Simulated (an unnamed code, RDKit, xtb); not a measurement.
**C4H7NSi2: ranking a sample of isomers**

Which of a sample of isomers of C4H7NSi2 is the most stable in the gas at 298.15 K, and what are its properties? The sample is small against all isomers, and the most stable one of this formula need not be in it.

Plan: many cheap relaxations first (GFN2-xTB), then density-functional screening, relaxation at PBE-D3(BJ)/def2-SVP, vibrations (at GFN2-xTB) and a final energy. The numbers are computed, not measured.

## 1. Candidates

Isomers were taken from a list of plausible structures; this is a sample, not all of them. That gives 3 candidates.

```tsv
label	SMILES	spin
c014	C#C[SiH2]N[SiH2]C#C	singlet
c226	C#C[SiH](C#C)N[SiH3]	singlet
c484	C#C[SiH2]N([SiH3])C#C	singlet
```

Candidates are built by distance geometry, with a force field where one applies, in up to four conformers (letters a to d).

## 2. Search with GFN2-xTB

All 9 starts are relaxed the same way. One of them, c014b (taken from a list of positional isomers, embedded by distance geometry and MMFF94), in full:

Input file start.xyz:

```xyz
14
c014b
C     -2.000574     1.383454     0.544911
C     -0.885922     1.019729     0.316472
C      2.710453    -1.966359    -2.004972
C      2.763107    -2.220463    -3.104748
N      1.064657    -1.101074     0.249050
Si     0.879549     0.549655    -0.141218
Si     2.587689    -1.588270    -0.166394
H     -3.026924     1.660057     0.769313
H      1.858303     1.352713     0.684432
H      1.130586     0.728441    -1.536611
H      0.330674    -1.624657    -0.220082
H      3.598739    -0.684592     0.302099
H      2.785273    -2.912145     0.600720
H      2.785906    -2.433281    -4.218233
```

Run with:

```console
xtb start.xyz --gfn 2 --opt
```

The program printed, shortened:

```text
* xtb version 6.7.1
[...]
          :  # basis functions                  47          :
[...]
          :  # electrons                        36          :
[...]
          :  Hamiltonian                  GFN2-xTB          :
[...]
          :  net charge                          0          :
          :  unpaired electrons                  0          :
[...]
   *** convergence criteria satisfied after 14 iterations ***
[...]
   *** GEOMETRY OPTIMIZATION CONVERGED AFTER 24 ITERATIONS ***
[...]
   *** convergence criteria satisfied after 3 iterations ***
[...]
         ::                     SUMMARY                     ::
         :::::::::::::::::::::::::::::::::::::::::::::::::::::
         :: total energy             -18.400205339295 Eh    ::
         :: gradient norm              0.000455669331 Eh/a0 ::
         :: HOMO-LUMO gap              4.421809305593 eV    ::
         ::.................................................::
         :: SCC energy               -18.782047098554 Eh    ::
         :: -> isotropic ES            0.040642715004 Eh    ::
         :: -> anisotropic ES          0.001809578912 Eh    ::
         :: -> anisotropic XC          0.020814307004 Eh    ::
         :: -> dispersion             -0.010671184609 Eh    ::
         :: repulsion energy           0.381841759259 Eh    ::
         :: add. restraining           0.000000000000 Eh    ::
         :: total charge              -0.000000000000 e     ::
         :::::::::::::::::::::::::::::::::::::::::::::::::::::
[...]
        18        2.0000           -0.3753325             -10.2133 (HOMO)
        19                         -0.2128340              -5.7915 (LUMO)
[...]
     #   Z          covCN         q      C6AA      α(0)
     1   6 C        1.910    -0.084    33.416     9.336
     2   6 C        1.861    -0.131    34.810     9.530
     3   6 C        1.861    -0.129    34.770     9.525
     4   6 C        1.910    -0.081    33.335     9.324
     5   7 N        2.500    -0.444    31.681     8.359
     6  14 Si       3.623     0.499    97.815    18.978
     7  14 Si       3.624     0.497    97.849    18.981
     8   1 H        0.928     0.069     2.093     2.262
     9   1 H        0.918    -0.100     5.566     3.690
    10   1 H        0.916    -0.101     5.604     3.703
    11   1 H        0.862     0.142     1.457     1.890
    12   1 H        0.918    -0.103     5.679     3.727
    13   1 H        0.918    -0.104     5.698     3.733
    14   1 H        0.928     0.070     2.088     2.259
[...]
     #   Z sym  total        # sym  WBO       # sym  WBO       # sym  WBO
 ---------------------------------------------------------------------------
     1   6 C    3.972 --     2 C    2.933     8 H    0.968
     2   6 C    3.940 --     1 C    2.933     6 Si   0.907
     3   6 C    3.941 --     4 C    2.925     7 Si   0.911
     4   6 C    3.974 --     3 C    2.925    14 H    0.967
     5   7 N    3.280 --     6 Si   1.053     7 Si   1.051    11 H    0.969
     6  14 Si   3.801 --     5 N    1.053     2 C    0.907     9 H    0.881
                            10 H    0.877
     7  14 Si   3.807 --     5 N    1.051     3 C    0.911    12 H    0.882
                            13 H    0.877
     8   1 H    0.995 --     1 C    0.968
     9   1 H    0.990 --     6 Si   0.881
    10   1 H    0.990 --     6 Si   0.877
    11   1 H    0.980 --     5 N    0.969
[...]
molecular dipole:
                 x           y           z       tot (Debye)
 q only:        0.042      -0.035      -0.001
   full:       -0.108      -0.123      -0.100       0.487
molecular quadrupole (traceless):
[...]
          | TOTAL ENERGY              -18.400205339295 Eh   |
          | GRADIENT NORM               0.000455669331 Eh/α |
          | HOMO-LUMO GAP               4.421809305593 eV   |
           -------------------------------------------------
[...]
```

## 3. Distinct minima at GFN2-xTB

9 of the 9 relaxations converged. 9 distinct structures remain:

```tsv
label	start	SMILES after	spin	energy (kcal/mol)
c484a	drawn	C#C[SiH2]N([SiH3])C#C	singlet	0.0
c484b	drawn	C#C[SiH2]N([SiH3])C#C	singlet	0.1
c014b	drawn	C#C[SiH2]N[SiH2]C#C	singlet	9.0
c014a	drawn	C#C[SiH2]N[SiH2]C#C	singlet	9.1
c014c	drawn	C#C[SiH2]N[SiH2]C#C	singlet	9.1
c014d	drawn	C#C[SiH2]N[SiH2]C#C	singlet	9.2
c226b	drawn	C#C[SiH](C#C)N[SiH3]	singlet	9.8
c226c	drawn	C#C[SiH](C#C)N[SiH3]	singlet	9.9
c226a	drawn	C#C[SiH](C#C)N[SiH3]	singlet	10.0
```

## 4. Screening with a density functional

A choice of the minima (the low ones first, few conformers of a pattern, up to a cap) and the lowest that fell apart get a single point at r2SCAN-D4/def2-SVP on the tight-binding geometry, and one at HF/STO-3G for comparison. The lowest singlets are also tried as triplets at the same geometry (label ending in t). Within 40 kcal/mol but not screened, among others: c014c, c014d, c226a. The first, c484a:

Input file input.yaml:

```yaml
crystal:
  periodic: [false, false, false]
  atoms:
    - {symbol: C, position_ang: [-0.774209, 4.006756, 1.467755]}
    - {symbol: C, position_ang: [-0.327425, 2.976016, 1.896284]}
    - {symbol: C, position_ang: [-1.823361, -0.113972, 2.949977]}
    - {symbol: C, position_ang: [-2.745778, -0.280993, 3.696820]}
    - {symbol: N, position_ang: [-0.778547, 0.066377, 2.127534]}
    - {symbol: Si, position_ang: [0.324556, 1.365712, 2.542725]}
    - {symbol: Si, position_ang: [-0.836850, -0.807493, 0.614478]}
    - {symbol: H, position_ang: [-1.161725, 4.913074, 1.098253]}
    - {symbol: H, position_ang: [1.585347, 1.043951, 1.874761]}
    - {symbol: H, position_ang: [0.396712, 1.413984, 4.003163]}
    - {symbol: H, position_ang: [0.541290, -0.813786, 0.130263]}
    - {symbol: H, position_ang: [-1.331794, -2.147320, 0.925795]}
    - {symbol: H, position_ang: [-1.725090, -0.132529, -0.337034]}
    - {symbol: H, position_ang: [-3.545949, -0.432082, 4.353884]}
basis:
  gaussian:
    orbitals: def2-SVP
hamiltonian:
  xc: r2scan
  dispersion: d4
scf:
  lower_state_search: off
output:
  orbitals: {seedname: orbitals}
```

Run with:

```console
dft run input.yaml --threads 2 --pin off --max-ram 5220MiB --events-out events.jsonl --progress --plain --runs-dir runs
```

The program printed, shortened:

```text
Warning: RAYON_NUM_THREADS=2 ignored (pool sized by the plan → 2); use --threads N
Functional definition: r2SCAN
  name "r2SCAN"
[...]
1602 factors; their error is unknown
[...]
mean field -21489.85202196 eV, -789.7374954622 hartree, gradient 9.5e-6 eV, S^2 0.000000; 0 other end points of the search recorded, 0 dependent functions left out
reference -21489.85203496 eV, -789.7374959398 hartree; 33, 33 occupied and 108, 108 virtual orbitals, 1602 factors
Total energy: -21489.95700643 eV, -789.7413535702 hartree
Checks for a lower state left out: stability, starts, cluster_reference, orbital_swaps, neighbouring_geometries, increment
```

It took 2.6 s on 2 threads of Intel Xeon at 2.70GHz, shared host.

Relative energies in kcal/mol, each column from its lowest structure that stays in one piece:

```tsv
label	SMILES	spin	GFN2-xTB	HF/STO-3G	r2SCAN-D4/def2-SVP
c014b	C#C[SiH2]N[SiH2]C#C	singlet	9.0	0.0	0.0
c226c	C#C[SiH](C#C)N[SiH3]	singlet	9.9	0.3	0.2
c226b	C#C[SiH](C#C)N[SiH3]	singlet	9.8	1.1	0.9
c014a	C#C[SiH2]N[SiH2]C#C	singlet	9.1	1.4	1.0
c484a	C#C[SiH2]N([SiH3])C#C	singlet	0.0	11.1	17.4
c484b	C#C[SiH2]N([SiH3])C#C	singlet	0.1	11.9	17.9
c226ct	C#C[SiH](C#C)N[SiH3]	triplet	–	–	113.8
c014bt	C#C[SiH2]N[SiH2]C#C	triplet	–	–	115.1
```

Measured from c014b, GFN2-xTB misplaces c484b by 27 kcal/mol against r2SCAN-D4/def2-SVP, so minima dropped on its energies alone could hide the lowest isomer.

## 5. Refinement at PBE-D3(BJ)/def2-SVP

3 candidates are relaxed at PBE-D3(BJ)/def2-SVP (chosen among the lowest in one piece, one conformer a pattern). The first, c014b:

Input file input.yaml:

```yaml
crystal:
  periodic: [false, false, false]
  atoms:
    - {symbol: C, position_ang: [-2.057411, 1.270806, 0.705937]}
    - {symbol: C, position_ang: [-0.932113, 1.085920, 0.327101]}
    - {symbol: C, position_ang: [2.900041, -2.111593, -1.989332]}
    - {symbol: C, position_ang: [3.105957, -2.310928, -3.157023]}
    - {symbol: N, position_ang: [1.083814, -0.897224, 0.010458]}
    - {symbol: Si, position_ang: [0.799157, 0.792396, -0.262228]}
    - {symbol: Si, position_ang: [2.550707, -1.797813, -0.193106]}
    - {symbol: H, position_ang: [-3.042797, 1.437760, 1.036406]}
    - {symbol: H, position_ang: [1.754212, 1.549858, 0.551244]}
    - {symbol: H, position_ang: [0.888630, 1.156429, -1.683683]}
    - {symbol: H, position_ang: [0.248323, -1.457422, 0.071510]}
    - {symbol: H, position_ang: [3.641553, -0.989241, 0.352909]}
    - {symbol: H, position_ang: [2.350594, -3.082830, 0.483670]}
    - {symbol: H, position_ang: [3.290849, -2.482909, -4.179124]}
basis:
  gaussian:
    orbitals: def2-SVP
hamiltonian:
  xc: pbe
  dispersion: d3bj
scf:
  lower_state_search: off
relax:
  f_tol: 0.006
```

Run with:

```console
dft run input.yaml --threads 2 --pin off --max-ram 5220MiB --events-out events.jsonl --progress --plain --runs-dir runs
```

The program printed:

```text
Warning: RAYON_NUM_THREADS=2 ignored (pool sized by the plan → 2); use --threads N
The last accepted step is kept in runs//last_step.txt (removed where the run ends without a failure and the disk answers)
Functional definition: PBE
  name "PBE"
  parameter kappa = 0.804
  parameter beta = 0.06672455060314922
  exchange = pbe_x(kappa = kappa, mu = beta*pi^2/3)
  correlation = pbe_c(beta = beta)
these checks for a lower state are left out or cut short: stability, starts, cluster_reference, orbital_swaps, neighbouring_geometries, increment
1602 factors; their error is unknown
mean field evaluation 1: about -21463.5741 eV, gradient 8.1e1 eV
mean field evaluation 2: about -21434.3253 eV, gradient 1.3e2 eV
mean field evaluation 4: about -21479.4953 eV, gradient 1.0e1 eV
mean field evaluation 8: about -21479.7813 eV, gradient 2.6e-1 eV
mean field evaluation 16: about -21479.6897 eV, gradient 5.3e-4 eV
mean field -21479.68971612 eV, -789.3640376107 hartree, gradient 3.0e-6 eV, S^2 0.000000; 0 other end points of the search recorded, 0 dependent functions left out
the calculation of the forces begins
reference -21479.68976142 eV, -789.3640392754 hartree; 33, 33 occupied and 108, 108 virtual orbitals, 1602 factors
relax step   1: F+E_penalty+E_count = -21480.05021358 eV  Δ(F+E_penalty+E_count) = +0.000e0 eV  max|allowed force component| = 2.906e0 eV/Å  Δτ_max = 0.0000 Å  (21 SCF iters, accepted)
these checks for a lower state are left out or cut short: stability, starts, cluster_reference, orbital_swaps, neighbouring_geometries, increment
1602 factors; their error is unknown
mean field -21479.89015810 eV, -789.3714037176 hartree, gradient 7.6e-7 eV, S^2 0.000000; 0 other end points of the search recorded, 0 dependent functions left out
the calculation of the forces begins
reference -21479.89020408 eV, -789.3714054075 hartree; 33, 33 occupied and 108, 108 virtual orbitals, 1602 factors
relax step   2: F+E_penalty+E_count = -21480.24483626 eV  Δ(F+E_penalty+E_count) = -1.946e-1 eV  max|allowed force component| = 3.073e-1 eV/Å  Δτ_max = 0.1026 Å  (22 SCF iters, accepted)
these checks for a lower state are left out or cut short: stability, starts, cluster_reference, orbital_swaps, neighbouring_geometries, increment
1602 factors; their error is unknown
mean field evaluation 32: about -21479.9864 eV, gradient 1.7e0 eV
mean field -21479.90132177 eV, -789.3718139749 hartree, gradient 3.0e-6 eV, S^2 0.000000; 0 other end points of the search recorded, 0 dependent functions left out
the calculation of the forces begins
reference -21479.90136788 eV, -789.3718156696 hartree; 33, 33 occupied and 108, 108 virtual orbitals, 1602 factors
relax step   3: F+E_penalty+E_count = -21480.25517569 eV  Δ(F+E_penalty+E_count) = -1.034e-2 eV  max|allowed force component| = 8.924e-2 eV/Å  Δτ_max = 0.0404 Å  (21 SCF iters, accepted)
[... from here on, the SCF cycles and remarks between the steps are left out ...]
relax step   4: F+E_penalty+E_count = -21480.25866161 eV  Δ(F+E_penalty+E_count) = -3.486e-3 eV  max|allowed force component| = 1.348e-1 eV/Å  Δτ_max = 0.0649 Å  (20 SCF iters, accepted)
relax step   5: F+E_penalty+E_count = -21480.26148101 eV  Δ(F+E_penalty+E_count) = -2.819e-3 eV  max|allowed force component| = 1.881e-1 eV/Å  Δτ_max = 0.1860 Å  (20 SCF iters, accepted)
relax step   6: F+E_penalty+E_count = -21480.26628733 eV  Δ(F+E_penalty+E_count) = -4.806e-3 eV  max|allowed force component| = 1.109e-1 eV/Å  Δτ_max = 0.0458 Å  (21 SCF iters, accepted)
relax step   7: F+E_penalty+E_count = -21480.27044810 eV  Δ(F+E_penalty+E_count) = -4.161e-3 eV  max|allowed force component| = 4.986e-2 eV/Å  Δτ_max = 0.0948 Å  (20 SCF iters, accepted)
relax step   8: F+E_penalty+E_count = -21480.27432029 eV  Δ(F+E_penalty+E_count) = -3.872e-3 eV  max|allowed force component| = 1.648e-1 eV/Å  Δτ_max = 0.1958 Å  (20 SCF iters, accepted)
relax step   9: F+E_penalty+E_count = -21480.27732536 eV  Δ(F+E_penalty+E_count) = -3.005e-3 eV  max|allowed force component| = 1.817e-1 eV/Å  Δτ_max = 0.0983 Å  (20 SCF iters, accepted)
relax step  10: F+E_penalty+E_count = -21480.27984847 eV  Δ(F+E_penalty+E_count) = -2.523e-3 eV  max|allowed force component| = 8.132e-2 eV/Å  Δτ_max = 0.0414 Å  (22 SCF iters, accepted)
relax step  11: F+E_penalty+E_count = -21480.28262016 eV  Δ(F+E_penalty+E_count) = -2.772e-3 eV  max|allowed force component| = 3.963e-2 eV/Å  Δτ_max = 0.1166 Å  (20 SCF iters, accepted)
relax step  12: F+E_penalty+E_count = -21480.28405406 eV  Δ(F+E_penalty+E_count) = -1.434e-3 eV  max|allowed force component| = 1.181e-1 eV/Å  Δτ_max = 0.1615 Å  (20 SCF iters, accepted)
relax step  13: F+E_penalty+E_count = -21480.28473878 eV  Δ(F+E_penalty+E_count) = -6.847e-4 eV  max|allowed force component| = 4.226e-2 eV/Å  Δτ_max = 0.0295 Å  (22 SCF iters, accepted)
relax step  14: F+E_penalty+E_count = -21480.28560754 eV  Δ(F+E_penalty+E_count) = -8.688e-4 eV  max|allowed force component| = 2.702e-2 eV/Å  Δτ_max = 0.0597 Å  (22 SCF iters, accepted)
relax step  15: F+E_penalty+E_count = -21480.28614019 eV  Δ(F+E_penalty+E_count) = -5.326e-4 eV  max|allowed force component| = 7.014e-2 eV/Å  Δτ_max = 0.1136 Å  (21 SCF iters, accepted)
relax step  16: F+E_penalty+E_count = -21480.28636685 eV  Δ(F+E_penalty+E_count) = -2.267e-4 eV  max|allowed force component| = 3.397e-2 eV/Å  Δτ_max = 0.0327 Å  (22 SCF iters, accepted)
relax step  17: F+E_penalty+E_count = -21480.28644761 eV  Δ(F+E_penalty+E_count) = -8.077e-5 eV  max|allowed force component| = 6.181e-3 eV/Å  Δτ_max = 0.0281 Å  (22 SCF iters, accepted)
relax step  18: F+E_penalty+E_count = -21480.28648887 eV  Δ(F+E_penalty+E_count) = -4.125e-5 eV  max|allowed force component| = 8.059e-3 eV/Å  Δτ_max = 0.0291 Å  (22 SCF iters, accepted)
relax step  19: F+E_penalty+E_count = -21480.28652323 eV  Δ(F+E_penalty+E_count) = -3.437e-5 eV  max|allowed force component| = 7.189e-3 eV/Å  Δτ_max = 0.0331 Å  (22 SCF iters, accepted)
relax step  20: F+E_penalty+E_count = -21480.28654022 eV  Δ(F+E_penalty+E_count) = -1.698e-5 eV  max|allowed force component| = 3.020e-3 eV/Å  Δτ_max = 0.0134 Å  (23 SCF iters, accepted)
relax step  21: F+E_penalty+E_count = -21480.28656027 eV  Δ(F+E_penalty+E_count) = -2.006e-5 eV  max|allowed force component| = 8.397e-3 eV/Å  Δτ_max = 0.0157 Å  (22 SCF iters, accepted)
relax step  22: F+E_penalty+E_count = -21480.28658483 eV  Δ(F+E_penalty+E_count) = -2.456e-5 eV  max|allowed force component| = 1.090e-2 eV/Å  Δτ_max = 0.0171 Å  (22 SCF iters, accepted)
relax step  23: F+E_penalty+E_count = -21480.28662458 eV  Δ(F+E_penalty+E_count) = -3.975e-5 eV  max|allowed force component| = 1.218e-2 eV/Å  Δτ_max = 0.0393 Å  (22 SCF iters, accepted)
relax step  24: F+E_penalty+E_count = -21480.28664644 eV  Δ(F+E_penalty+E_count) = -2.186e-5 eV  max|allowed force component| = 1.562e-2 eV/Å  Δτ_max = 0.0227 Å  (22 SCF iters, accepted)
relax step  25: F+E_penalty+E_count = -21480.28666892 eV  Δ(F+E_penalty+E_count) = -2.248e-5 eV  max|allowed force component| = 1.364e-2 eV/Å  Δτ_max = 0.0128 Å  (23 SCF iters, accepted)
relax step  26: F+E_penalty+E_count = -21480.28668892 eV  Δ(F+E_penalty+E_count) = -2.000e-5 eV  max|allowed force component| = 1.046e-2 eV/Å  Δτ_max = 0.0249 Å  (22 SCF iters, accepted)
relax step  27: F+E_penalty+E_count = -21480.28670127 eV  Δ(F+E_penalty+E_count) = -1.235e-5 eV  max|allowed force component| = 3.025e-3 eV/Å  Δτ_max = 0.0144 Å  (22 SCF iters, accepted)
relax step  28: F+E_penalty+E_count = -21480.28670504 eV  Δ(F+E_penalty+E_count) = -3.779e-6 eV  max|allowed force component| = 2.780e-3 eV/Å  Δτ_max = 0.0081 Å  (23 SCF iters, accepted)
these checks for a lower state are left out or cut short: stability, starts, cluster_reference, orbital_swaps, neighbouring_geometries, increment
1602 factors; their error is unknown
mean field -21479.93554443 eV, -789.3730716344 hartree, gradient 6.6e-7 eV, S^2 0.000000; 0 other end points of the search recorded, 0 dependent functions left out
the calculation of the forces begins
reference -21479.93559121 eV, -789.3730733537 hartree; 33, 33 occupied and 108, 108 virtual orbitals, 1602 factors
relax step  29: F+E_penalty+E_count = -21480.28670806 eV  Δ(F+E_penalty+E_count) = -3.017e-6 eV  max|allowed force component| = 3.293e-3 eV/Å  Δτ_max = 0.0117 Å  (23 SCF iters, accepted)
Total energy: -21480.28675485 eV, -789.3859783793 hartree
Atom 0 at    -1.788835     1.327322     1.470147 Å, force     0.000980    -0.000412    -0.000188 eV/Å
Atom 1 at    -0.878622     1.145317     0.664166 Å, force    -0.001747     0.000033     0.001425 eV/Å
Atom 2 at     3.193306    -2.275938    -1.845457 Å, force     0.002197    -0.001735    -0.002933 eV/Å
Atom 3 at     3.782842    -2.645364    -2.859057 Å, force    -0.000539     0.001809     0.001069 eV/Å
Atom 4 at     0.820950    -0.853429    -0.734473 Å, force    -0.001487    -0.002867    -0.001462 eV/Å
Atom 5 at     0.474772     0.852040    -0.554324 Å, force    -0.000236     0.003293    -0.000324 eV/Å
Atom 6 at     2.286284    -1.722647    -0.336994 Å, force    -0.000480    -0.000669     0.001096 eV/Å
Atom 7 at    -2.587534     1.489255     2.182695 Å, force    -0.000191     0.000328     0.000015 eV/Å
Atom 8 at     1.732264     1.506827    -0.066530 Å, force     0.000098     0.000055    -0.000306 eV/Å
Atom 9 at     0.031550     1.466961    -1.852982 Å, force     0.000579    -0.000506     0.000081 eV/Å
Atom 10 at     0.070802    -1.416505    -1.150604 Å, force     0.001614     0.000761     0.000863 eV/Å
Atom 11 at     3.159489    -0.786569     0.443444 Å, force    -0.000225    -0.000039    -0.000257 eV/Å
Atom 12 at     1.979287    -2.956111     0.465538 Å, force    -0.000026     0.000321    -0.000063 eV/Å
Atom 13 at     4.304962    -2.967949    -3.750830 Å, force    -0.000538    -0.000369     0.000984 eV/Å
Dipole moment:    -0.163725    -0.117263    -0.092317 e Å
Checks for a lower state left out: stability, starts, cluster_reference, orbital_swaps, neighbouring_geometries, increment
```

Run time: 57 s. Hardware: 2 threads of Intel Xeon at 2.70GHz, shared host.

Energy change by step (eV): 0.0000, -0.1946, -0.2050, -0.2084, -0.2113, -0.2161, -0.2202, -0.2241, -0.2271, -0.2296, -0.2324, -0.2338, -0.2345, -0.2354, -0.2359, -0.2362, -0.2362, -0.2363, -0.2363, -0.2363, -0.2363, -0.2364, -0.2364, -0.2364, -0.2365, -0.2365, -0.2365, -0.2365, -0.2365.

After the run. Bond lengths: C1–C2 1.229 Å, C3–C4 1.229 Å, C2–Si6 1.845 Å, N5–Si6 1.750 Å, C3–Si7 1.845 Å, N5–Si7 1.749 Å, C1–H8 1.083 Å, Si6–H9 1.499 Å, Si6–H10 1.504 Å, N5–H11 1.026 Å, Si7–H12 1.499 Å, Si7–H13 1.503 Å, C4–H14 1.083 Å. Some angles: C1–C2–Si6 179.2°, C4–C3–Si7 179.2°, C2–Si6–N5 111.6°, Si6–N5–Si7 128.8°, C3–Si7–N5 112.0°, C2–C1–H8 179.8°, C3–C4–H14 179.8°, C2–Si6–H9 109.3°, C2–Si6–H10 106.8°, N5–Si6–H9 107.1°.

[end of part 1 of 2]
